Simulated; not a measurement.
# PaS (WC type): the equilibrium volume, part 2 of 2

Aim: the volume at which the pressure of PaS (WC type) vanishes. The start comes from a prototype table, not from a measured structure.

DFT PBE, scalar-relativistic, plane waves, PAW. The steps go on from the part before.

**4. Volume 22.227 Å³/atom, shape and atoms relaxed (PBE, 6×6×6 mesh)**

Contents of input.yaml:

```yaml
crystal:
  lattice:
    - [3.6575692582, 0.0, 0.0]
    - [-1.8287846291, 3.1675478937, 0.0]
    - [0.0, 0.0, 3.8369951669]
  atoms:
    - { symbol: Pa, position: [0.0, 0.0, 0.0], spin: 0.51 }
    - { symbol: S, position: [0.6666666667, 0.3333333333, 0.5] }
basis:
  ecutwfc: 420
  ecutrho_ratio: 4
kpoints:
  mp_grid: { grid: [6, 6, 6] }
hamiltonian:
  xc: pbe
scf:
  occupations: { method: gaussian, width: 0.05 }
output:
  forces: true
  stress: true
  eigenvalues: true
  populations: true
magnetization:
  spin_polarized: true
relax:
  f_tol: 0.04
  max_steps: 40
  cell: { stress_tol: 0.4, fix: [volume] }
```

Command:

```
> dft run input.yaml --threads 2 --pin off --max-ram 2662MiB --backend cpu --events-out ev --progress --plain --runs-dir out
```

Standard output:

```text
Warning: where an SCF of this run starts from atoms to list the orders of its open shells, Pa (site 0, from 0) starts with 1.24 μB on its 5f shell, in the place of the 0.51 μB that the deck gives it: an open f shell starts with all that it can hold by Hund's first rule. To start from spheres of the given moment, type scf.initial_density.shell_occupations: []
Warning: RAYON_NUM_THREADS=2 ignored (pool sized by the plan → 2); use --threads N
Pa: projections on atomic orbitals take those of the free atom [Xe 4f14 5d10] 5f2 6s2 6p6 6d1 7s2, of charge +0.00 (hamiltonian.pseudopotentials.projection_atoms); the dataset's partial waves leave at most 6.5e-5 of an orbital's norm unspanned inside its sphere
band count auto-derived: 19 (N_el = 19.0; filled up to band 10; 14 by the electrons, moments and atoms)
Engine: dft, x86_64-unknown-linux-gnu
Pseudopotentials: kind: paw
Pseudopotential: Pa, paw, valence charge 13, recommended cutoff 420 eV (normal), Pa.paw
Pseudopotential: S, paw, valence charge 6, recommended cutoff 420 eV (normal), S.paw
Functional definition: PBE
  parameter kappa = 0.804
  parameter beta = 0.06672455060314922
  exchange = pbe_x(kappa = kappa, mu = beta*pi^2/3)
  correlation = pbe_c(beta = beta)
Crystal: 2 atoms, lattice volume = 44.454 Å³
Basis set: ecut = 420 eV, 877 PW (Γ), exchange–correlation on 50×50×54 points (8 copies of the dense FFT grid, shifted against one another)
Bands: 19, of which v1, the nominal top of the filled ones, is band 10 counted from 1 (9 counted from 0)
Symmetry: 12 space group operations
Space group: P-6m2 (ITA 187), of the structure as read, at distance tolerance 3.5e-5 Å
Magnetic group: BNS 187.209 (UNI 1439), of the structure as read, at distance tolerance 3.5e-5 Å
k-points: 28 of 216 (time reversal used)
Non-local potential: Pa, projectors of the file, l = 0: 3, l = 1: 2, l = 2: 2, l = 3: 3
Non-local potential: S, projectors of the file, l = 0: 2, l = 1: 2, l = 2: 2
PAW form: soft (Blöchl's): semilocal exchange-correlation on the pseudo side does not see the compensation charge
PAW one-centre angular grid: Pa, 590 points (default); XC on 64 Gauss nodes
PAW one-centre angular grid: S, 110 points (default); XC on 64 Gauss nodes
Initial density: superposition of atomic densities (chi_scale 0.1, normalization cell, long waves kept (reshape's long-wave potential 0.00 eV rms))
Starting moments: Σ|m| = 0.51 μB on 1 of 2 sites
Initial wavefunctions: pseudopotential atomic-orbital guess
Functional: x = pbe(κ = 0.804, μ = 0.2195149727645171), c = pbe(β = 0.06672455060314922)
SCF iter   1: F=—  HF=-14552.736034 eV  |F-HF|=—  |Δ(HF+E_count)|=         —  Δρ=4.10e-2 (↑4.10e-2 ↓3.40e-2)  dr2=7.03e-1  dr2_m=4.59e-1  M=0.432 μB ∫|m|=0.463 μB  β_m=0.30  ethr=3.10e-3  ⟨swp⟩=5.4  Hψ=5473  notcnv=0
Mixer restart at iter 1: flushing history
preconditioner: auto → none  [metal: Δε(μ)=0.049 eV  Ē_g=11.878 eV  σ=0.050 eV  W_gap=0.43  n_scr=8 (ndim 8)  ℏωp=23.0 eV  f_vac=0.000  D(μ)=3.29/eV (n_scr^D=28)  sad-step TF]
SCF iter   2: F=—  HF=-14552.614122 eV  |F-HF|=—  |Δ(HF+E_count)|=   1.22e-1  Δρ=2.86e-2 (↑2.86e-2 ↓2.40e-2)  dr2=3.81e-1  dr2_m=2.22e-1  M=0.441 μB ∫|m|=0.468 μB  β_m=0.65  ethr=3.10e-3  ⟨swp⟩=1.0  Hψ=1514  notcnv=0
SCF iter   3: F=—  HF=-14552.496473 eV  |F-HF|=—  |Δ(HF+E_count)|=   1.18e-1  Δρ=1.82e-3 (↑1.82e-3 ↓1.63e-3)  dr2=5.96e-3  dr2_m=7.98e-5  M=0.453 μB ∫|m|=0.472 μB  β_m=0.70  ethr=2.00e-3  ⟨swp⟩=2.1  Hψ=1714  notcnv=0  defer=132
SCF iter   4: F=—  HF=-14552.502820 eV  |F-HF|=—  |Δ(HF+E_count)|=   6.35e-3  Δρ=8.58e-4 (↑8.58e-4 ↓7.72e-4)  dr2=1.12e-3  dr2_m=5.54e-5  M=0.465 μB ∫|m|=0.482 μB  β_m=0.68  ethr=3.14e-5  ⟨swp⟩=2.6  Hψ=2377  notcnv=0  defer=137
SCF iter   5: F=—  HF=-14552.503833 eV  |F-HF|=—  |Δ(HF+E_count)|=   1.01e-3  Δρ=7.91e-4 (↑7.91e-4 ↓2.25e-4)  dr2=4.06e-4  dr2_m=6.73e-5  M=0.473 μB ∫|m|=0.492 μB  β_m=0.69  ethr=5.88e-6  ⟨swp⟩=2.0  Hψ=1322  notcnv=0  defer=137
SCF iter   6: F=—  HF=-14552.505079 eV  |F-HF|=—  |Δ(HF+E_count)|=   1.25e-3  Δρ=6.06e-4 (↑6.06e-4 ↓2.23e-4)  dr2=1.42e-4  dr2_m=5.65e-5  M=0.483 μB ∫|m|=0.501 μB  β_m=0.83  ethr=2.14e-6  ⟨swp⟩=2.0  Hψ=1711  notcnv=0  defer=137
SCF iter   7: F=—  HF=-14552.505923 eV  |F-HF|=—  |Δ(HF+E_count)|=   8.44e-4  Δρ=4.40e-4 (↑4.40e-4 ↓1.80e-4)  dr2=6.75e-5  dr2_m=3.41e-5  M=0.497 μB ∫|m|=0.517 μB  β_m=0.92  ethr=7.46e-7  ⟨swp⟩=2.0  Hψ=1610  notcnv=0  defer=137
SCF iter   8: F=—  HF=-14552.506217 eV  |F-HF|=—  |Δ(HF+E_count)|=   2.94e-4  Δρ=1.85e-4 (↑1.85e-4 ↓1.03e-4)  dr2=7.02e-6  dr2_m=7.86e-6  M=0.509 μB ∫|m|=0.530 μB  β_m=0.96  ethr=3.55e-7  ⟨swp⟩=2.0  Hψ=1610  notcnv=0  defer=137
SCF iter   9: F=—  HF=-14552.506245 eV  |F-HF|=—  |Δ(HF+E_count)|=   2.78e-5  Δρ=3.27e-5 (↑3.27e-5 ↓3.00e-5)  dr2=1.88e-6  dr2_m=9.62e-8  M=0.519 μB ∫|m|=0.540 μB  β_m=0.98  ethr=3.69e-8  ⟨swp⟩=2.0  Hψ=1612  notcnv=0  defer=137
SCF iter  10: F=—  HF=-14552.506251 eV  |F-HF|=—  |Δ(HF+E_count)|=   5.40e-6  Δρ=3.36e-5 (↑3.36e-5 ↓2.45e-5)  dr2=2.45e-7  dr2_m=3.05e-7  M=0.518 μB ∫|m|=0.540 μB  β_m=0.93  ethr=9.92e-9  ⟨swp⟩=2.0  Hψ=1610  notcnv=0  defer=137
SCF iter  11: F=—  HF=-14552.506251 eV  |F-HF|=—  |Δ(HF+E_count)|=   1.37e-7  Δρ=6.59e-6 (↑5.12e-6 ↓6.59e-6)  dr2=3.16e-8  dr2_m=9.20e-9  M=0.520 μB ∫|m|=0.541 μB  β_m=0.97  ethr=1.29e-9  ⟨swp⟩=2.0  Hψ=1610  notcnv=0  defer=137
iter 12 did not close the SCF: its close was put off for a magnetic moment that had not settled (scf_convergence_deferred on its scf_iter line)
SCF iter  12: F=-14552.506251 eV  HF=-14552.506251 eV  |F-HF|=4.20e-8  |Δ(HF+E_count)|=   8.86e-8  Δρ=7.37e-6 (↑7.37e-6 ↓2.71e-6)  dr2=5.40e-8  dr2_m=2.70e-9  M=0.520 μB ∫|m|=0.541 μB  β_m=0.97  ethr=1.67e-10  ⟨swp⟩=7.1  Hψ=4955  notcnv=0
iter 13 did not close the SCF: its close was put off for a magnetic moment that had not settled (scf_convergence_deferred on its scf_iter line)
SCF iter  13: F=-14552.506251 eV  HF=-14552.506251 eV  |F-HF|=1.23e-8  |Δ(HF+E_count)|=   6.27e-9  Δρ=3.26e-6 (↑3.26e-6 ↓1.64e-6)  dr2=1.52e-8  dr2_m=3.19e-10  M=0.520 μB ∫|m|=0.541 μB  β_m=0.85  ethr=1.67e-10  ⟨swp⟩=2.0  Hψ=2883  notcnv=0
SCF iter  14: F=-14552.506251 eV  HF=-14552.506251 eV  |F-HF|=1.00e-9  |Δ(HF+E_count)|=   2.34e-9  Δρ=1.01e-6 (↑1.01e-6 ↓4.76e-7)  dr2=1.29e-9  dr2_m=4.08e-11  M=0.520 μB ∫|m|=0.541 μB  ethr=7.97e-11  ⟨swp⟩=1.4  Hψ=2888  notcnv=0
SCF 1 converged in 14 iterations: F = -14552.506251 eV  dr2 = 1.29e-9
relax step   1: F+E_penalty+E_count = -14552.50625084 eV  Δ(F+E_penalty+E_count) = +0.000e0 eV  max|allowed force component| = 1.850e-17 eV/Å  Δτ_max = 0.0000 Å  P = -2.867 GPa  Ω = 44.454 Å³  fix = [volume]  reactions: volume -2.867 GPa  (14 SCF iters, dr2 threshold 1.00e-7 eV, accepted)
[... 18 lines left out ...]
relax step   2: F+E_penalty+E_count = -14552.50690115 eV  Δ(F+E_penalty+E_count) = -6.503e-4 eV  max|allowed force component| = 1.156e-18 eV/Å  Δτ_max = 0.0000 Å  P = -3.040 GPa  Ω = 44.454 Å³  energy of the carried Pulay correction = -7.641e-6 eV  fix = [volume]  reactions: volume -3.040 GPa  (9 SCF iters, dr2 threshold 2.00e-7 eV, accepted)
[... 8 lines left out ...]
relax step   3: F+E_penalty+E_count = -14552.50691155 eV  Δ(F+E_penalty+E_count) = -1.040e-5 eV  max|allowed force component| = 9.252e-18 eV/Å  Δτ_max = 0.0000 Å  P = -3.040 GPa  Ω = 44.454 Å³  fix = [volume]  reactions: volume -3.040 GPa  stress off target by 2.76e-2 GPa on what of the cell is left free  SCF on the basis re-selected at this cell (its energy is not comparable with the rows above)  (3 SCF iters)
basis re-selected at this cell: Δ(F+E_penalty+E_count) = -1.040e-5 eV, ΔP = -0.000 GPa vs the last step (what re-selecting the basis moved, of the pressure what is left beyond the Pulay correction that the steps carried, after the strain that the cell walked since its last selection, with what the two solves' SCF thresholds leave and, on support functions, any second-order correction that the steps lacked; it is no measure of the basis error at this ecutwfc). This SCF's stress stands 2.76e-2 GPa from its target on what of the cell is left free (relax.cell.stress_tol is 4.00e-1 GPa) and its largest allowed force component is 9.25e-18 eV/Å (relax.f_tol is 4.00e-2 eV/Å): within both
SCF converged after 3 iterations
Magnetization: 0.5740 μB (9.7870 up, 9.2130 down)
Absolute magnetization: 0.5965 μB (∫|ρ↑−ρ↓|, with the PAW one-centre terms)
Spin contamination: 0.0011 ħ² per cell (⟨S²⟩ above its minimum at these occupations)
Per-site moments (μB) at R_I (Å): [(0.41574410519680743, 1.1784640164860232), (-0.0043058528086792275, 1.1784640164860232)]
Free energy (F): -14552.506912 eV
Harris-Foulkes:  -14552.506912 eV  (|F-HF|=9.60e-10)
Internal energy: -14552.502740 eV  (E = F + TS)
E sigma→0 (E₀):  -14552.504826 eV
Entropy (-TS):   -0.004171 eV (-2.086 meV/atom)
Fermi energy:    15.141553 eV
--- Per-component energies (eV) ---
  E_band       = 32.122107
  E_kinetic    = 355.930743
  E_local      = -459.297798  (includes V_loc(G=0)·N_el)
  E_nonlocal   = 220.781132
  E_hartree    = 144.441165
  E_xc         = -332.238676
  E_vxc        = -265.890445  (∫ρ·V_xc dr)
  E_paw        = -13062.429032  (= ΣΔE_a)
  E_vpaw       = -108.283674  (= ΣTr[D̂ρ^β])
  E_aug_tail   = 0.000005  (compensation charges beyond the density's cutoff)
  E_ewald      = -1419.690278
  E_smearing   = -0.004171  (= −TS)
  E_closure    = 0.000000  (closes the sum)
  Σ components = -14552.506912   (vs F -14552.506912, Δ=0.00e0)
--- Forces (eV/Å), atoms counted from 1 ---
  atom   1  Pa     0.00000000    -0.00000000     0.00000000
  atom   2  S      0.00000000    -0.00000000     0.00000000
  max |Σ_I F_I| component: 7.38e-16 eV/Å
--- Stress (GPa, compression-positive) ---
       -3.054188      -0.000000       0.000000
        0.000000      -3.054188      -0.000000
        0.000000       0.000000      -3.012739
  P = ⅓ Tr σ = -3.0404 GPa (-30.404 kbar)
--- Band table (eV; the first three rows and the last of 56) ---
  k-point 0 ↑: bands = ["-27.2373", "-3.8077", "-3.1688", "-3.1688", "0.4063", "11.5058", "11.5058", "11.6609", "12.4344", "14.3203", "15.3874", "15.3874", "15.5744", "15.5744", "16.4853", "16.6147", "17.5940", "18.6823", "18.6823"]
  k-point 1 ↑: bands = ["-27.2308", "-4.1762", "-3.1499", "-3.1499", "0.9664", "10.4355", "11.4910", "11.4910", "13.3307", "14.4284", "15.4243", "15.4243", "15.6383", "15.6383", "16.4862", "16.6471", "17.5100", "17.5100", "18.3672"]
  k-point 2 ↑: bands = ["-27.2176", "-4.7546", "-3.1119", "-3.1119", "2.0170", "8.9076", "11.4435", "11.4435", "14.3343", "14.7099", "15.5359", "15.5359", "15.8269", "15.8269", "16.4879", "16.5223", "16.5223", "16.9363", "19.1219"]
  k-point 27 ↓: bands = ["-26.8533", "-3.9878", "-3.9010", "-3.8124", "1.1469", "8.8386", "10.7032", "11.9358", "15.2732", "15.5844", "15.6726", "15.9008", "15.9041", "16.2389", "16.3627", "16.9232", "19.7024", "20.5039", "21.3195"]
--- Relaxed structure (2 steps of the walk, 2 accepted, 1 SCFs on fresh bases) ---
  F+E_penalty+E_count = -14552.50691155 eV   max|allowed force component| = 9.252e-18 eV/Å   (the final SCF, on the basis selected at the relaxed cell)
  cell:  # Å, volume = 44.4536 Å³
    - [3.644137975835073, 0.0, 1.0605458245425277e-33]
    - [-1.8220689879175365, 3.155916061968776, 2.1602638401511054e-19]
    - [1.1125720159430965e-33, 2.6168260724239607e-19, 3.8653314917754815]
  atoms:
    - { symbol: Pa, position: [-3.700743415524893e-17, 4.053461350375762e-34, 1.6731234213353122e-34] }
    - { symbol: S, position: [0.6666666666666665, 0.33333333333333326, 0.5] }
--- Löwdin populations: 2 sites ---
  site symbol       q [e]    m [muB]
     0     Pa     13.1506     0.5881
     1      S      5.7723    -0.0213
  spilling = 0.004063 (of n_electrons = 19.000000)
```

It took 51 s on 2 threads of an x86-64 CPU, shared host; peak memory 0.4 GiB.

Relaxation path:

```tsv
step	energy from step 1 (meV/atom)	largest force component (eV/Å)	pressure (GPa)	volume (Å³/atom)
1	0.0	0.000	-2.87	22.227
2	-0.3	0.000	-3.04	22.227
3	-0.3	0.000	-3.04	22.227
```

Step 1 is the start. Step 3 repeats the geometry before it on a plane-wave basis chosen anew for the final cell, which leaves the energy as it was.

In short: volume 22.227 Å³/atom, pressure -3.04 GPa, a metal on this mesh, moments in the atoms' spheres Pa 0.42 μB.

**5. Next volume: 21.592 Å³/atom, shape and atoms relaxed (PBE, 6×6×6 mesh)**

Contents of input.yaml:

```yaml
crystal:
  lattice:
    - [3.6090935397, 0.0, 0.0]
    - [-1.8045467699, 3.12556669, 0.0]
    - [0.0, 0.0, 3.8281599128]
  atoms:
    - { symbol: Pa, position: [0.0, 0.0, 0.0], spin: 0.46 }
    - { symbol: S, position: [0.6666666667, 0.3333333333, 0.5] }
basis:
  ecutwfc: 420
  ecutrho_ratio: 4
kpoints:
  mp_grid: { grid: [6, 6, 6] }
hamiltonian:
  xc: pbe
scf:
  occupations: { method: gaussian, width: 0.05 }
output:
  forces: true
  stress: true
  eigenvalues: true
  populations: true
magnetization:
  spin_polarized: true
relax:
  f_tol: 0.01
  max_steps: 40
  cell: { stress_tol: 0.1, fix: [volume] }
```

Command:

```
> dft run input.yaml --threads 2 --pin off --max-ram 2662MiB --backend cpu --events-out ev --progress --plain --runs-dir out
```

Standard output, cut to the lines that bear on the results:

```text
Warning: where an SCF of this run starts from atoms to list the orders of its open shells, Pa (site 0, from 0) starts with 1.24 μB on its 5f shell, in the place of the 0.46 μB that the deck gives it: an open f shell starts with all that it can hold by Hund's first rule. To start from [...]
Warning: RAYON_NUM_THREADS=2 ignored (pool sized by the plan → 2); use --threads N
[...]
  cell:  # Å, volume = 43.1834 Å³
    - [3.584369107487531, 2.8669763133862844e-11, 3.687758549060952e-30]
    - [-1.792184553768594, 3.1041547036100217, 3.9894055836755893e-19]
    - [3.362365181383779e-33, 4.88618034618309e-19, 3.8811541859077856]
  atoms:
    - { symbol: Pa, position: [-3.700743415524893e-17, 1.0516238379623849e-32, -3.966069358149597e-33] }
    - { symbol: S, position: [0.6666666666666666, 0.33333333333333337, 0.5] }
--- Löwdin populations: 2 sites ---
  site symbol       q [e]    m [muB]
     0     Pa     13.1774     0.6185
     1      S      5.7437    -0.0186
  spilling = 0.004154 (of n_electrons = 19.000000)
```

Wall time 62 s (2 threads of an x86-64 CPU, shared host); peak memory 0.4 GiB.

How the relaxation went:

```tsv
step	energy from step 1 (meV/atom)	largest force component (eV/Å)	pressure (GPa)	volume (Å³/atom)
1	0.0	0.000	0.12	21.592
2	-0.7	0.000	-0.19	21.592
3	-0.8	0.000	-0.43	21.592
4	-0.9	0.000	-0.33	21.592
5	-0.9	0.000	-0.34	21.592
```

Step 1 is the start. Step 5 repeats the geometry before it on a plane-wave basis chosen anew for the final cell, which leaves the energy as it was.

Result: volume 21.592 Å³/atom, pressure -0.34 GPa, no gap, moments in the atoms' spheres Pa 0.42 μB.

**6. The same volume on a finer mesh, shape and atoms relaxed**

Contents of input.yaml:

```yaml
crystal:
  lattice:
    - [3.5843691075, 0.0, 0.0]
    - [-1.7921845538, 3.1041547036, 0.0]
    - [0.0, 0.0, 3.8811541859]
  atoms:
    - { symbol: Pa, position: [0.0, 0.0, 0.0], spin: 0.47 }
    - { symbol: S, position: [0.6666666667, 0.3333333333, 0.5] }
basis:
  ecutwfc: 420
  ecutrho_ratio: 4
kpoints:
  mp_grid: { grid: [12, 12, 10] }
hamiltonian:
  xc: pbe
scf:
  occupations: { method: gaussian, width: 0.05 }
  lower_state_search: "off"
output:
  forces: true
  stress: true
  eigenvalues: true
  populations: true
magnetization:
  spin_polarized: true
relax:
  f_tol: 0.01
  max_steps: 40
  cell: { stress_tol: 0.1, fix: [volume] }
checkpoint:
  read: start.run
  write: ck
  compress: false
  write_wavefunctions: false
  write_every: 100000
```

It reads its starting density from start.run, saved by an earlier run on this cell.

Command:

```
> dft run input.yaml --threads 2 --pin off --max-ram 2662MiB --backend cpu --events-out ev --progress --plain --runs-dir out
```

Standard output, cut to the lines that bear on the results:

```text
Warning: checkpoint.read: spin seed differs: saved 2ac2c8a56648…, current 54534204549f…; the loaded state replaces the seed-built initial guess (but the starting_ns of a DFT+U solve that opens without the state's occupation matrices), so the run may converge into the producing seed's [...]
Warning: RAYON_NUM_THREADS=2 ignored (pool sized by the plan → 2); use --threads N
[...]
  cell:  # Å, volume = 43.1834 Å³
    - [3.605238669773477, 2.9035729324725567e-11, 3.8393340807182433e-19]
    - [-1.802619334911884, 3.1222282747153303, -1.9196670403857996e-19]
    - [4.157230210290924e-19, 1.249934154188134e-32, 3.836350742437606]
  atoms:
    - { symbol: Pa, position: [-3.7007434155248937e-17, -1.3235972238248282e-33, 6.655115454033112e-34] }
    - { symbol: S, position: [0.6666666666666666, 0.33333333333333326, 0.4999999999999999] }
--- Löwdin populations: 2 sites ---
  site symbol       q [e]    m [muB]
     0     Pa     13.1930     0.0929
     1      S      5.7273    -0.0028
  spilling = 0.004196 (of n_electrons = 19.000000)
```

Wall time 3 min (2 threads of an x86-64 CPU, shared host); peak memory 0.54 GiB.

How the relaxation went:

```tsv
step	energy from step 1 (meV/atom)	largest force component (eV/Å)	pressure (GPa)	volume (Å³/atom)
1	0.0	0.000	-0.81	21.592
2	-0.8	0.000	-0.50	21.592
3	-0.8	0.000	-0.50	21.592
```

Step 1 is the start. Step 3 repeats the geometry before it on a plane-wave basis chosen anew for the final cell, which leaves the energy as it was.

Read off: volume 21.592 Å³/atom, pressure -0.50 GPa, metallic, moments in the atoms' spheres Pa 0.07 μB.

**7. Next volume: 21.505 Å³/atom, shape and atoms relaxed**

Contents of input.yaml:

```yaml
crystal:
  lattice:
    - [3.6004252613, 0.0, 0.0]
    - [-1.8002126307, 3.1180597407, 0.0]
    - [0.0, 0.0, 3.8312287727]
  atoms:
    - { symbol: Pa, position: [0.0, 0.0, 0.0], spin: 0.07 }
    - { symbol: S, position: [0.6666666667, 0.3333333333, 0.5] }
basis:
  ecutwfc: 420
  ecutrho_ratio: 4
kpoints:
  mp_grid: { grid: [12, 12, 10] }
hamiltonian:
  xc: pbe
scf:
  occupations: { method: gaussian, width: 0.05 }
output:
  forces: true
  stress: true
  eigenvalues: true
  populations: true
magnetization:
  spin_polarized: true
relax:
  f_tol: 0.01
  max_steps: 40
  cell: { stress_tol: 0.1, fix: [volume] }
```

Command:

```
> dft run input.yaml --threads 2 --pin off --max-ram 2662MiB --backend cpu --events-out ev --progress --plain --runs-dir out
```

Standard output, cut to the lines that bear on the results:

```text
Warning: where an SCF of this run starts from atoms to list the orders of its open shells, Pa (site 0, from 0) starts with 1.24 μB on its 5f shell, in the place of the 0.07 μB that the deck gives it: an open f shell starts with all that it can hold by Hund's first rule. To start from [...]
Warning: RAYON_NUM_THREADS=2 ignored (pool sized by the plan → 2); use --threads N
[...]
  F+E_penalty+E_count = -14552.53505983 eV   max|allowed force component| = 3.701e-17 eV/Å   (the final SCF, on the basis selected at the relaxed cell)
  cell:  # Å, volume = 43.0107 Å³
    - [3.6004252612924796, 2.8867524381391905e-11, 0.0]
    - [-1.8002126306712398, 3.118059740692079, 0.0]
    - [0.0, 0.0, 3.8312287727]
  atoms:
    - { symbol: Pa, position: [-3.700743415524894e-17, 8.96831017167883e-44, 0.0] }
    - { symbol: S, position: [0.6666666666666667, 0.3333333333333333, 0.5] }
--- Löwdin populations: 2 sites ---
  site symbol       q [e]    m [muB]
     0     Pa     13.1983     0.0414
     1      S      5.7215    -0.0013
  spilling = 0.004217 (of n_electrons = 19.000000)
```

It took 2.2 min on 2 threads of an x86-64 CPU, shared host; peak memory 0.55 GiB.

How the relaxation went:

```tsv
step	energy from step 1 (meV/atom)	largest force component (eV/Å)	pressure (GPa)	volume (Å³/atom)
1	0.0	0.000	-0.04	21.505
2	0.0	0.000	-0.04	21.505
```

Step 1 is the start. Step 2 repeats the geometry before it on a plane-wave basis chosen anew for the final cell, which leaves the energy as it was.


**8. Pressure against volume so far**

```tsv
step	level	mesh	relaxed	volume (Å³/atom)	pressure (GPa)
2	PBE	6×6×6	nothing	23.397	-6.77
3	PBE	6×6×6	shape, atoms	23.397	-7.54
4	PBE	6×6×6	shape, atoms	22.227	-3.04
5	PBE	6×6×6	shape, atoms	21.592	-0.34
6	PBE	12×12×10	shape, atoms	21.592	-0.50
7	PBE	12×12×10	shape, atoms	21.505	-0.04
```

How the cell compares, before and after:

| cell as typed | before | after | change |
| --- | --- | --- | --- |
| a (Å) | 3.811 | 3.600 | -5.5 % |
| b (Å) | 3.811 | 3.600 | -5.5 % |
| c (Å) | 3.720 | 3.831 | +3.0 % |
| volume (Å³/atom) | 23.397 | 21.505 | -8.1 % |
| shortest distance (Å) | 2.881 | 2.827 | -1.9 % |
| space group | P-6m2 | P-6m2 | same |

**9. What came out**

This closing draws on all 2 parts. Changes of volume or cell count from the first structure of part 1.

| quantity | value |
| --- | --- |
| volume | 21.505 Å³/atom |
| pressure | -0.04 GPa |
| conventional cell | a = 3.600 Å, b = 3.600 Å, c = 3.831 Å, α = 90.00°, β = 90.00°, γ = 120.00° |
| gap on the mesh | none (metal) |

**Reading.** From the first run shown, the volume went from 23.40 to 21.51 Å³/atom (-8.1 %) in 6 runs, where the pressure is zero within 0.04 GPa. Spin–orbit coupling is left out, though the cell holds Pa; in elements this heavy it can shift levels and gaps by tenths of an eV.

Hardware used for the timed run behind this: 2 threads of Arm Neoverse V1. The machine was shared, and the program was a development build.
